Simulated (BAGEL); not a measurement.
**singlet CH2GeN+: a chain of runs**

Wanted: a single-point energy (singlet CH2GeN+, HF/6-31G*), then a single-point energy (doublet CH2GeN, NEVPT2(3,3)/6-31G*), then the energy (doublet CH2GeN, CASPT2(3,3)/6-31G*) of CH2GeN. 

The calculation is run with BAGEL 1.2.2.

## Step 1: Starting point

CH2GeN+ has 5 atoms, charge +1, and is taken as a singlet. SMILES of the parent species: `N#[C][GeH2]`. One bond was lengthened or shortened from a relaxed shape. That shape belongs to the parent species and isn't relaxed for this state.

Bond lengths: N1–C2 1.154 Å, C2–Ge3 1.912 Å, Ge3–H4 1.534 Å, Ge3–H5 1.304 Å. Angles: N1–C2–Ge3 175.5°, C2–Ge3–H4 108.2°, C2–Ge3–H5 108.2°, H4–Ge3–H5 114.7°.

## Step 2: A single-point energy at HF/6-31G(d) (density fitting with svp-jkfit, spherical functions) (run 1)

Contents of input.json:

```json
{ "bagel": [

{
  "title": "molecule",
  "basis": "6-31gs.json",
  "df_basis": "svp-jkfit",
  "angstrom": false,
  "geometry": [
    { "atom": "N", "xyz": [  2.98092958, -1.51793385,  2.52066599 ] },
    { "atom": "C", "xyz": [  1.55928861, -0.58554298,  1.15477195 ] },
    { "atom": "Ge", "xyz": [ -0.62202225,  0.88334114, -1.32171414 ] },
    { "atom": "H", "xyz": [ -3.15992444, -0.51392236, -1.23818824 ] },
    { "atom": "H", "xyz": [ -0.76401627,  3.30399716, -0.88609258 ] }
  ]
},
{
  "title": "hf",
  "charge": 1
},
{
  "title": "print",
  "file": "orbitals.molden",
  "orbitals": true
}

]}
```

The basis set 6-31G* is read from a file made from the Basis Set Exchange's data (not shown).

The run is started by

```bash
BAGEL_NUM_THREADS=1 BAGEL input.json > input.out
```

Output:

```text
* using 1 threads per process

  ===============================================================
  ===============================================================

  *** Geometry ***

  { "atom" : "N", "xyz" : [      2.980930,     -1.517934,      2.520666 ] },
  { "atom" : "C", "xyz" : [      1.559289,     -0.585543,      1.154772 ] },
  { "atom" : "Ge", "xyz" : [     -0.622022,      0.883341,     -1.321714 ] },
  { "atom" : "H", "xyz" : [     -3.159924,     -0.513922,     -1.238188 ] },
  { "atom" : "H", "xyz" : [     -0.764016,      3.303997,     -0.886093 ] },

  Number of auxiliary basis functions:      454

  Since a DF basis is specified, we compute 2- and 3-index integrals:
    o Being stored without compression. Storage requirement is 0.015 GB

  Number of basis functions:       64
  Number of electrons      :       47

    * METHOD: MOLECULE                             0.20

  *** RHF ***

  === Nuclear Repulsion ===
   139.6615347134

      * DIIS with orbital gradients will be used.

  === RHF iteration (6-31gs.json) ===
      0      -2167.92321441          0.02628051           0.05
      1      -2167.97686728          0.02673636           0.05
      2      -2168.15061841          0.00227173           0.05
[... 16 lines of this table left out ...]
     19      -2168.15417079          0.00000001           0.05
    * SCF iteration converged.

    * Permanent dipole moment:
           (    1.114088,    -0.799444,     1.732140) a.u.

    * METHOD: HF                                   1.19

    * METHOD: PRINT                                0.01

  ===============================================================
```

Run time: 1.6 s. Hardware: 1 thread of Arm Neoverse V2, shared host; peak memory 0.092 GiB.

## Step 3: Doublet neutral CH2GeN: a single-point energy at NEVPT2(3,3)/6-31G(d) (density fitting with svp-jkfit, spherical functions) (run 2)

Contents of calc.json:

```json
{ "bagel" : [

{
  "title" : "molecule",
  "basis" : "6-31gs.json",
  "df_basis" : "svp-jkfit",
  "angstrom" : false,
  "geometry" : [
    { "atom" : "N", "xyz" : [  2.98092958, -1.51793385,  2.52066599 ] },
    { "atom" : "C", "xyz" : [  1.55928861, -0.58554298,  1.15477195 ] },
    { "atom" : "Ge", "xyz" : [ -0.62202225,  0.88334114, -1.32171414 ] },
    { "atom" : "H", "xyz" : [ -3.15992444, -0.51392236, -1.23818824 ] },
    { "atom" : "H", "xyz" : [ -0.76401627,  3.30399716, -0.88609258 ] }
  ]
},
{
  "title" : "hf",
  "charge" : 1
},
{
  "title" : "casscf",
  "nstate" : 1,
  "nact" : 3,
  "nclosed" : 22,
  "nspin" : 1,
  "active" : [18, 24, 33],
  "maxiter" : 200,
  "natocc" : true
},
{
  "title" : "nevpt2",
  "nstate" : 1,
  "nact" : 3,
  "nclosed" : 22,
  "nspin" : 1,
  "active" : [18, 24, 33],
  "maxiter" : 200,
  "natocc" : true,
  "ncore" : 11
},
{
  "title" : "print",
  "file" : "orbitals.molden",
  "orbitals" : true
}

]}
```

The basis set 6-31G* is read from a file made from the Basis Set Exchange's data (not shown).

The run is started by

```bash
BAGEL_NUM_THREADS=1 BAGEL calc.json > calc.out
```

Output:

```text
* using 1 threads per process

  ===============================================================
  ===============================================================

  *** Geometry ***

[... 29 lines left out ...]
    * SCF iteration converged.
[... 1 line left out ...]
    * Permanent dipole moment:
[... 28 lines left out ...]
    * Second-order optimization converged. *
[... 11 lines left out ...]
     * ci vector, state   0, <S^2> = 0.7500
[... 3 lines left out ...]
    * METHOD: CASSCF                               4.28

    * freezing 11 orbitals

  === DF-NEVPT2 calculation ===

    * 3-index integral transformation done
    * assembly done

      NEVPT2 correlation energy:   -0.4931758822      0.07

          (+0)     -0.4440722061
          (+0)'    -0.0063585754
          (+1)     -0.0117838803
          (+1)'    -0.0001231363
          (+2)     -0.0002229869
          (-1)     -0.0221904031
          (-1)'    -0.0018478232
          (-2)     -0.0065768709

      NEVPT2 total energy:       -2168.9915514300

    * METHOD: NEVPT2                               0.17

    * METHOD: PRINT                                0.01

  ===============================================================
```

Wall time 6 s (1 thread of Arm Neoverse V2, shared host); peak memory 0.14 GiB.

## Step 4: Doublet neutral CH2GeN: a single-point energy at CASPT2(3,3)/6-31G(d) (density fitting with svp-jkfit, spherical functions) (run 3)

input.json, as its differences from that of step 2:

```diff
@@ -6,3 +6,3 @@
   "df_basis": "svp-jkfit",
-  "angstrom": false,
+  "angstrom": "false",
   "geometry": [
@@ -20,5 +20,25 @@
 {
+  "title": "casscf",
+  "nstate": 1,
+  "nact": 3,
+  "nclosed": 22,
+  "nspin": 1,
+  "active": [18, 24, 33],
+  "maxiter": 200,
+  "natocc": "true"
+},
+{
   "title": "print",
   "file": "orbitals.molden",
-  "orbitals": true
+  "orbitals": "true"
+},
+{
+  "title": "smith",
+  "method": "caspt2",
+  "ms": "true",
+  "xms": "true",
+  "sssr": "true",
+  "shift": 0.2,
+  "shift_imag": "true",
+  "ncore": 11
 }
```

The basis set 6-31G* is read from a file made from the Basis Set Exchange's data (not shown).

The run is started by

```bash
BAGEL_NUM_THREADS=1 BAGEL input.json > input.out
```

Output:

```text
* using 1 threads per process

  ===============================================================
  ===============================================================

  *** Geometry ***

[... 31 lines left out ...]
    * Permanent dipole moment:
[... 40 lines left out ...]
     * ci vector, state   0, <S^2> = 0.7500
[... 21 lines left out ...]
       #      aibj      arbs      arbi      airj      risj      airs      arst      rist         Etot      error   time
[... 10 lines left out ...]
      ------------------------------------------------------------------------------------------------------------------

    * CASPT2 energy : state  0    -2169.0013903017
        w/o shift correction      -2168.9986069060
        reference weight              0.8647905969

    * METHOD: SMITH                                0.43

  ===============================================================
```

It took 6.6 s on 1 thread of Arm Neoverse V2, shared host; peak memory 0.14 GiB.

## Step 5: What came out

| quantity | value |
| --- | --- |
| run 1, HF/6-31G*: total energy | -2168.15417 Eh |
| run 1, HF/6-31G*: HOMO energy | -18.62 eV |
| run 1, HF/6-31G*: LUMO energy | -8.33 eV |
| run 1, HF/6-31G*: HOMO–LUMO gap | 10.29 eV |
| doublet neutral CH2GeN, run 2: total energy | -2168.99155 Eh |
| doublet neutral CH2GeN, run 3: total energy | -2169.00139 Eh |
